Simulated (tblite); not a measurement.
**CH6OSeSiSn (SMILES C[Si]1([SeH])[O][SnH2]1): GFN1-xTB (GBSA cs2)**

What is the energy change on altering one bond length of CH6OSeSiSn at GFN1-xTB (GBSA cs2)? Input form: a Python script.

The results are computed with tblite 0.8.0.

11 further runs of the same task are left out: 11 set aside as unsound or not needed.

## Step 1: The molecule

The species is CH6OSeSiSn (11 atoms), meant as a singlet with charge 0. As SMILES, `C[Si]1([SeH])[O][SnH2]1`. The shape comes from a force field and isn't a relaxed structure. This is one conformer, not always the lowest.

Bond lengths: C1–Si2 1.842 Å, Si2–Se3 2.257 Å, Si2–O4 1.682 Å, Si2–Sn5 2.497 Å, O4–Sn5 1.958 Å, C1–H6 1.187 Å, C1–H7 1.089 Å, C1–H8 1.069 Å, Se3–H9 1.600 Å, Sn5–H10 1.727 Å, Sn5–H11 1.771 Å. Some angles: C1–Si2–Se3 118.5°, C1–Si2–O4 115.6°, C1–Si2–Sn5 122.0°, Se3–Si2–O4 109.4°, Se3–Si2–Sn5 118.5°, O4–Si2–Sn5 51.5°, Si2–O4–Sn5 86.3°, Si2–Sn5–O4 42.2°, Si2–C1–H6 107.2°, Si2–C1–H7 111.4°.

## Step 2: The charge distribution at GFN1-xTB (GBSA cs2)

calc.py

```python
import json
import numpy as np
from tblite.interface import Calculator

symbols = ["C", "Si", "Se", "O", "Sn", "H", "H", "H", "H", "H", "H"]
numbers = np.array([6, 14, 34, 8, 50, 1, 1, 1, 1, 1, 1])
positions = np.array([  # bohr
    [-2.178287, -1.370996, 2.093817],
    [0.367174, -0.773843, -0.204468],
    [3.427963, -3.708965, -0.657814],
    [-0.580146, 0.214106, -3.074206],
    [0.989272, 3.452530, -2.210413],
    [-3.551929, 0.402512, 2.039203],
    [-1.438837, -1.529166, 4.008676],
    [-3.262801, -2.972917, 1.508946],
    [4.109209, -3.474073, 2.278443],
    [3.595393, 3.886033, -4.127729],
    [-1.353800, 5.766877, -1.615716],
])

calculator = Calculator("GFN1-xTB", numbers, positions, charge=0, uhf=0)
calculator.add("gbsa-solvation", "cs2")
calculator.add("bond-orders")
calculator.add("molecular-multipoles")
res = calculator.singlepoint()

thr = 0.2
print(f"Energy: {res.get('energy'):.8f} Eh")
eps = np.atleast_2d(res.get("orbital-energies")) * 27.211386
occ = np.atleast_2d(res.get("orbital-occupations"))
filled = occ.sum(axis=0) if eps.shape[0] == 1 else occ[0]
homo = np.nonzero(filled > 0.5)[0].max()
print("  MO   occupation   energy/eV")
for i in range(max(0, homo - 4), min(eps.shape[1], homo + 5)):
    print(f"{i + 1:4d} {filled[i]:10.4f} {eps[0, i]:12.4f}")
mu = res.get("dipole") * 2.541746
print(f"|mu|: {np.linalg.norm(mu):.4f} D, components " + " ".join(f"{c:.4f}" for c in mu))
q = res.get("charges")
print("atom     charge    atomic energy/Eh")
for i, (s, e) in enumerate(zip(symbols, res.get("energies"))):
    print(f"{s:<2}{i + 1:<3} {q[i]:9.4f} {e:14.6f}")
bo = res.get("bond-orders")
bo = bo[..., 0] if bo.ndim == 3 else bo
print("Bond orders above {}:".format(thr))
for i in range(len(symbols)):
    for k in range(i):
        if bo[i, k] > thr:
            print(f"  {symbols[k]}{k + 1}-{symbols[i]}{i + 1}  {bo[i, k]:.3f}")
print("traceless quadrupole (xx xy yy xz yz zz, e bohr^2):", np.round(res.get("quadrupole"), 4))
out = {k: np.asarray(res.get(k)).tolist() for k in ("energy", "gradient", "charges", "dipole", "orbital-energies", "orbital-occupations", "bond-orders", "energies", "quadrupole")}
out.update(symbols=symbols, positions=(positions * 0.529177210903).tolist())
json.dump(out, open("results.json", "w"))
```

The run is started by

```sh
$ python calc.py
```

Standard output:

```text
------------------------------------------------------------
  cycle        total energy    energy error   density error
------------------------------------------------------------
      1     -17.58813820335  -1.7681552E+01   5.0960462E-01
      2     -17.76924136485  -1.8110316E-01   2.6377356E-01
      3     -17.76909608034   1.4528451E-04   9.2924643E-02
      4     -17.76781483004   1.2812503E-03   2.6511303E-02
      5     -17.77060858654  -2.7937565E-03   7.6562248E-03
      6     -17.77073704371  -1.2845717E-04   2.0126025E-03
      7     -17.77073987090  -2.8271899E-06   3.8011074E-04
      8     -17.77073993036  -5.9459488E-08   6.8113093E-05
      9     -17.77073993370  -3.3353231E-09   2.0482933E-05
     10     -17.77073993494  -1.2399681E-09   7.0023601E-06
------------------------------------------------------------

 total:                                   0.012 sec
Energy: -17.77073993 Eh
  MO   occupation   energy/eV
  11     2.0000     -12.8630
  12     2.0000     -12.3949
  13     2.0000     -11.5089
  14     2.0000     -10.8747
  15     2.0000      -9.7954
  16     0.0000      -6.6892
  17     0.0000      -5.1837
  18     0.0000      -5.1323
  19     0.0000      -4.2745
|mu|: 3.5368 D, components 0.7487 -0.2190 3.4497
atom     charge    atomic energy/Eh
C 1     -0.1649      -2.171068
Si2      0.3645      -1.926788
Se3     -0.0068      -3.400057
O 4     -0.5570      -4.723764
Sn5      0.1812      -2.615764
H 6      0.0442      -0.504825
H 7      0.0423      -0.512852
H 8      0.0573      -0.506672
H 9      0.0461      -0.474747
H 10     0.0064      -0.464115
H 11    -0.0132      -0.470088
Bond orders above 0.2:
  C1-Si2  1.025
  Si2-Se3  1.281
  Si2-O4  1.409
  Si2-Sn5  0.564
  O4-Sn5  0.707
  C1-H6  0.934
  C1-H7  0.951
  C1-H8  0.939
  Se3-H9  0.938
  Sn5-H10  0.708
  Sn5-H11  0.710
traceless quadrupole (xx xy yy xz yz zz, e bohr^2): [ 0.3139  0.6291  2.2918 -4.3621 -4.9997 -2.6057]
```

Run time: 0.22 s. Hardware: 1 thread of Arm Neoverse N1, shared host.

Atomic charges (e):

```
atom  Mulliken
  C1    -0.165
 Si2    +0.364
 Se3    -0.007
  O4    -0.557
 Sn5    +0.181
  H6    +0.044
  H7    +0.042
  H8    +0.057
  H9    +0.046
 H10    +0.006
 H11    -0.013
```

## Step 3: The distorted shape

run.py

```python
import json
import numpy as np
from tblite.interface import Calculator

symbols = ["C", "Si", "Se", "O", "Sn", "H", "H", "H", "H", "H", "H"]
numbers = np.array([6, 14, 34, 8, 50, 1, 1, 1, 1, 1, 1])
positions = np.array([  # bohr
    [-2.178287, -1.370996, 2.093817],
    [0.367174, -0.773843, -0.204468],
    [3.427963, -3.708965, -0.657814],
    [-0.580146, 0.214106, -3.074206],
    [0.989272, 3.452530, -2.210413],
    [-3.551929, 0.402512, 2.039203],
    [-1.438837, -1.529166, 4.008676],
    [-3.262801, -2.972917, 1.508946],
    [4.109209, -3.474073, 2.278443],
    [4.637271, 4.059340, -4.894236],
    [-1.353800, 5.766877, -1.615716],
])

tb = Calculator("GFN1-xTB", numbers, positions, charge=0, uhf=0)
tb.add("gbsa-solvation", "cs2")
tb.add("bond-orders")
tb.add("molecular-multipoles")
res = tb.singlepoint()

thr = 0.3
print(f"E(total): {res.get('energy'):.8f} Eh")
eps = np.atleast_2d(res.get("orbital-energies")) * 27.211386
occ = np.atleast_2d(res.get("orbital-occupations"))
filled = occ.sum(axis=0) if eps.shape[0] == 1 else occ[0]
homo = np.nonzero(filled > 0.5)[0].max()
print("  MO   occupation   energy/eV")
for i in range(max(0, homo - 4), min(eps.shape[1], homo + 5)):
    print(f"{i + 1:4d} {filled[i]:10.4f} {eps[0, i]:12.4f}")
mu = res.get("dipole") * 2.541746
print(f"dipole: {np.linalg.norm(mu):.4f} D, components " + " ".join(f"{c:.4f}" for c in mu))
q = res.get("charges")
print("atom     charge    atomic energy/Eh")
for i, (s, e) in enumerate(zip(symbols, res.get("energies"))):
    print(f"{s:<2}{i + 1:<3} {q[i]:9.4f} {e:14.6f}")
bo = res.get("bond-orders")
bo = bo[..., 0] if bo.ndim == 3 else bo
print("Wiberg-Mayer bond orders above {}:".format(thr))
for i in range(len(symbols)):
    for k in range(i):
        if bo[i, k] > thr:
            print(f"  {symbols[k]}{k + 1}-{symbols[i]}{i + 1}  {bo[i, k]:.3f}")
print("traceless quadrupole (xx xy yy xz yz zz, e bohr^2):", np.round(res.get("quadrupole"), 4))
out = {k: np.asarray(res.get(k)).tolist() for k in ("energy", "gradient", "charges", "dipole", "orbital-energies", "orbital-occupations", "bond-orders", "energies", "quadrupole")}
out.update(symbols=symbols, positions=(positions * 0.529177210903).tolist())
json.dump(out, open("results.json", "w"))
```

The run is started by

```sh
$ python run.py
```

Standard output:

```text
------------------------------------------------------------
  cycle        total energy    energy error   density error
------------------------------------------------------------
      1     -17.52668100963  -1.7616569E+01   5.3199112E-01
      2     -17.72640913430  -1.9972812E-01   2.6730419E-01
      3     -17.72640027598   8.8583145E-06   1.0775518E-01
      4     -17.72390161054   2.4986654E-03   3.6235835E-02
      5     -17.72863597277  -4.7343622E-03   9.3486665E-03
      6     -17.72890667613  -2.7070336E-04   4.8623449E-03
      7     -17.72894772941  -4.1053278E-05   7.8836491E-04
      8     -17.72894875406  -1.0246512E-06   3.4095486E-04
      9     -17.72894924559  -4.9153200E-07   4.6593388E-05
     10     -17.72894925148  -5.8888325E-09   1.4176075E-05
------------------------------------------------------------

 total:                                   0.011 sec
E(total): -17.72894925 Eh
  MO   occupation   energy/eV
  11     2.0000     -13.0876
  12     2.0000     -11.7935
  13     2.0000     -11.5747
  14     2.0000     -11.1607
  15     2.0000     -10.0457
  16     0.0000      -8.0578
  17     0.0000      -5.7014
  18     0.0000      -5.4135
  19     0.0000      -4.5776
dipole: 6.7825 D, components -1.1204 -2.2793 6.2890
atom     charge    atomic energy/Eh
C 1     -0.1541      -2.166952
Si2      0.4158      -1.912487
Se3      0.0149      -3.392860
O 4     -0.5539      -4.723063
Sn5      0.2777      -2.562359
H 6      0.0521      -0.501527
H 7      0.0487      -0.510184
H 8      0.0652      -0.503379
H 9      0.0602      -0.468847
H 10    -0.1814      -0.510904
H 11    -0.0452      -0.476385
Wiberg-Mayer bond orders above 0.3:
  C1-Si2  1.028
  Si2-Se3  1.296
  Si2-O4  1.421
  Si2-Sn5  0.427
  O4-Sn5  0.723
  C1-H6  0.931
  C1-H7  0.948
  C1-H8  0.933
  Se3-H9  0.934
  Sn5-H10  0.658
  Sn5-H11  0.753
traceless quadrupole (xx xy yy xz yz zz, e bohr^2): [  0.3028 -10.6622   3.183    8.2262   7.5034  -3.4859]
```

It took 0.22 s on 1 thread of Arm Neoverse N1, shared host.

Atomic charges (e):

```csv
atom,Mulliken
C1,-0.154
Si2,+0.416
Se3,+0.015
O4,-0.554
Sn5,+0.278
H6,+0.052
H7,+0.049
H8,+0.065
H9,+0.060
H10,-0.181
H11,-0.045
```

## Step 4: Outcome

Level: GFN1-xTB (GBSA cs2).

| quantity | value |
| --- | --- |
| first shape: total energy | -17.77074 Eh |
| first shape: dipole moment | 3.54 D |
| first shape: HOMO energy | -9.80 eV |
| first shape: LUMO energy | -6.69 eV |
| first shape: HOMO–LUMO gap | 3.11 eV |
| first shape: largest force on an atom | 4.646 eV/Å |
| distorted shape: total energy | -17.72895 Eh |
| distorted shape: dipole moment | 6.78 D |
| distorted shape: HOMO energy | -10.05 eV |
| distorted shape: LUMO energy | -8.06 eV |
| distorted shape: HOMO–LUMO gap | 1.99 eV |
| distorted shape: largest force on an atom | 5.649 eV/Å |
| energy change with the Sn5–H10 bond stretched from 1.727 to 2.418 Å | 1.137 eV |

In words: With the Sn5–H10 bond stretched from 1.727 to 2.418 Å the energy rises by 1.14 eV (110 kJ/mol). The first shape isn't relaxed at this level, so the change isn't measured from a minimum. The largest force (first shape) is 4.65 eV/Å: the shape isn't a stationary point for this species at this level. Mulliken charges (distorted shape) run from -0.55 on O4 to +0.42 on Si2.
